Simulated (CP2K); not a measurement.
# CH5InO2 (SMILES [CH3][In]([OH])[OH]): GFN2-xTB

Aim: the vertical ionisation energy of CH5InO2 at GFN2-xTB, from 2 runs. 

Program for the calculation: CP2K 2026.2.

3 further runs of the same task are left out: 3 set aside as unsound or not needed. Runs told in other sessions of the task aren't counted.

## Step 1: The molecule

CH5InO2: 9 atoms, total charge 0, spin state singlet. As SMILES, `[CH3][In]([OH])[OH]`. The shape is that of a PBE0-D4/def2-TZVP optimisation. This is one conformer, not always the lowest.

Bond lengths: C1–In2 2.127 Å, In2–O3 1.981 Å, In2–O4 1.993 Å, C1–H5 1.090 Å, C1–H6 1.090 Å, C1–H7 1.089 Å, O3–H8 0.961 Å, O4–H9 0.959 Å. Some angles: C1–In2–O3 124.7°, C1–In2–O4 129.1°, O3–In2–O4 106.2°, In2–C1–H5 109.8°, In2–C1–H6 109.5°, In2–C1–H7 109.4°, In2–O3–H8 111.0°, In2–O4–H9 114.4°, H5–C1–H6 109.0°, H5–C1–H7 109.7°.

## Step 2: The energy at GFN2-xTB

File gas.inp:

```
&GLOBAL
    PROJECT_NAME gas
    RUN_TYPE ENERGY
    PRINT_LEVEL MEDIUM
&END GLOBAL

&FORCE_EVAL
    METHOD QUICKSTEP
    &DFT
        ! Quickstep
        &QS
            METHOD XTB
            EPS_DEFAULT 1.0E-10
            &XTB
                GFN_TYPE TBLITE
                &TBLITE
                    METHOD GFN2
                &END TBLITE
                CHECK_ATOMIC_CHARGES F
            &END XTB
        &END QS
        &POISSON
            PERIODIC NONE
            POISSON_SOLVER ANALYTIC
        &END POISSON
        ! SCF settings
        &SCF
            SCF_GUESS ATOMIC
            EPS_SCF 1.0E-07
            MAX_SCF 150
            ADDED_MOS 2
            &DIAGONALIZATION
                ALGORITHM STANDARD
            &END DIAGONALIZATION
            &MIXING
                METHOD DIRECT_P_MIXING
                ALPHA 0.4
            &END MIXING
            &SMEAR ON
                METHOD FERMI_DIRAC
                ELECTRONIC_TEMPERATURE [K] 300
            &END SMEAR
        &END SCF
        ! extra output
        &PRINT
            &MOMENTS
                PERIODIC F
                REFERENCE COM
                MAX_MOMENT 1
            &END MOMENTS
            &MO ON
                ENERGIES T
                OCCUPATION_NUMBERS T
                NDIGITS 6
                &EACH
                    QS_SCF 0
                &END EACH
                ADD_LAST NUMERIC
            &END MO
            &HIRSHFELD OFF
            &END HIRSHFELD
        &END PRINT
    &END DFT
    ! atoms, cell and kinds
    &SUBSYS
        &CELL
            ABC 13 14.2 14.3
            PERIODIC NONE
        &END CELL
        &COORD
            UNIT bohr
            C     -0.1636503     1.7389260    -2.5817438
            In     0.2322473    -0.6351370     0.6383495
            O      2.7227174    -3.4128454     0.9465638
            O     -1.6981079    -0.5912953     3.8712929
            H     -2.1285875     1.7559335    -3.1989284
            H      0.4008109     3.6590767    -2.0932496
            H      1.0346251     1.0372707    -4.1003277
            H      2.5804210    -4.2394116     2.5569884
            H     -2.9802871     0.6872934     3.9610549
        &END COORD
        &TOPOLOGY
            &CENTER_COORDINATES
            &END CENTER_COORDINATES
        &END TOPOLOGY
    &END SUBSYS
&END FORCE_EVAL
```

Launch:

```console
OMP_NUM_THREADS=1 cp2k.psmp -i gas.inp > gas.out 2>&1
```

What it wrote:

```text
CP2K| version string:                                       CP2K version 2026.2
[...]
 GLOBAL| Method name                                                        CP2K
[...]
 GLOBAL| Run type                                                         ENERGY
[...]
                             - Atoms:                                          9
[...]
                             - Spherical basis functions:                     26
[...]
 Number of electrons:                                                         24
[...]
  *** SCF run converged in    18 steps ***
[...]
  Fermi energy:                                                -0.31442423716407
[...]
 TB_DIPOLE| Moment [Debye]         -1.33914320       2.64061373      -2.05106152
 TB_DIPOLE| Derivative [a.u.]       0.00000000       0.00000000       0.00000000
[...]
 ENERGY| Total FORCE_EVAL ( QS ) energy [hartree]            -14.037669604861952
[...]
```

It took 0.3 s on 1 thread of Arm Neoverse V1, shared host.

## Step 3: The doublet cation at the same level

File qs.inp:

```
&GLOBAL
   PROJECT_NAME qs
   RUN_TYPE ENERGY
   PRINT_LEVEL MEDIUM
&END GLOBAL

&FORCE_EVAL
   METHOD QS
   &DFT
      CHARGE 1
      MULTIPLICITY 2
      SPIN_POLARIZED T
      ! Quickstep
      &QS
         METHOD XTB
         EPS_DEFAULT 1.0E-10
         &XTB
            GFN_TYPE TBLITE
            &TBLITE
               METHOD GFN2
            &END TBLITE
            CHECK_ATOMIC_CHARGES F
         &END XTB
      &END QS
      ! isolated system
      &POISSON
         PERIODIC NONE
         POISSON_SOLVER ANALYTIC
      &END POISSON
      ! SCF settings
      &SCF
         SCF_GUESS ATOMIC
         EPS_SCF 1.0E-07
         MAX_SCF 150
         ADDED_MOS 2
         &DIAGONALIZATION
            ALGORITHM STANDARD
         &END DIAGONALIZATION
         &MIXING
            METHOD DIRECT_P_MIXING
            ALPHA 0.4
         &END MIXING
         &SMEAR ON
            METHOD FERMI_DIRAC
            ELECTRONIC_TEMPERATURE [K] 300
            FIXED_MAGNETIC_MOMENT 1.0
         &END SMEAR
      &END SCF
      &PRINT
         &MOMENTS
            PERIODIC F
            REFERENCE COM
            MAX_MOMENT 1
         &END MOMENTS
         &MO ON
            ENERGIES T
            OCCUPATION_NUMBERS T
            NDIGITS 6
            &EACH
               QS_SCF 0
            &END EACH
            ADD_LAST NUMERIC
         &END MO
         &HIRSHFELD OFF
         &END HIRSHFELD
      &END PRINT
   &END DFT
   ! atoms, cell and kinds
   &SUBSYS
      ! box in angstrom
      &CELL
         ABC 13 14.2 14.3
         PERIODIC NONE
      &END CELL
      &COORD
         UNIT bohr
         C     -0.1636503     1.7389260    -2.5817438
         In     0.2322473    -0.6351370     0.6383495
         O      2.7227174    -3.4128454     0.9465638
         O     -1.6981079    -0.5912953     3.8712929
         H     -2.1285875     1.7559335    -3.1989284
         H      0.4008109     3.6590767    -2.0932496
         H      1.0346251     1.0372707    -4.1003277
         H      2.5804210    -4.2394116     2.5569884
         H     -2.9802871     0.6872934     3.9610549
      &END COORD
      &TOPOLOGY
         &CENTER_COORDINATES
         &END CENTER_COORDINATES
      &END TOPOLOGY
   &END SUBSYS
&END FORCE_EVAL
```

Launch:

```console
OMP_NUM_THREADS=1 cp2k.psmp qs.inp > qs.out
```

What it wrote:

```text
CP2K| version string:                                       CP2K version 2026.2
[...]
 GLOBAL| Method name                                                        CP2K
[...]
 GLOBAL| Run type                                                         ENERGY
[...]
                             - Atoms:                                          9
[...]
                             - Spherical basis functions:                     26
[...]
 Number of electrons:                                                         12
[...]
  *** SCF run converged in    36 steps ***
[...]
  Fermi energy:                                                -0.60086999572249
[...]
 TB_DIPOLE| Moment [Debye]         -1.66676958       3.68581836      -3.19384916
 TB_DIPOLE| Derivative [a.u.]       0.00000000       0.00000000       0.00000000
[...]
 ENERGY| Total FORCE_EVAL ( QS ) energy [hartree]            -13.501009916301550
[...]
```

It took 0.4 s on 1 thread of Arm Neoverse V1, shared host.

## Step 4: Outcome

Level: GFN2-xTB.

| quantity | value |
| --- | --- |
| singlet CH5InO2: total energy | -14.03767 Eh |
| singlet CH5InO2: dipole moment (from atomic charges alone) | 3.60 D |
| singlet CH5InO2: HOMO energy | -11.58 eV |
| singlet CH5InO2: LUMO energy | -7.66 eV |
| singlet CH5InO2: HOMO–LUMO gap | 3.92 eV |
| singlet CH5InO2: dispersion energy | -9.04 kJ/mol |
| doublet cation: total energy | -13.50101 Eh |
| doublet cation: HOMO energy (highest over α and β) | -17.79 eV |
| doublet cation: LUMO energy (lowest over α and β) | -17.64 eV |
| doublet cation: dispersion energy | -7.69 kJ/mol |
| vertical ionisation energy (to the doublet cation) | 14.603 eV |

What this shows: The vertical ionisation energy comes to 14.60 eV (337 kcal/mol). xTB total energies overstate such differences by several eV unless an empirical shift is taken off; none is applied here. The dipole (singlet CH5InO2) comes from point charges on the atoms alone, without atomic dipoles, so it is partial.
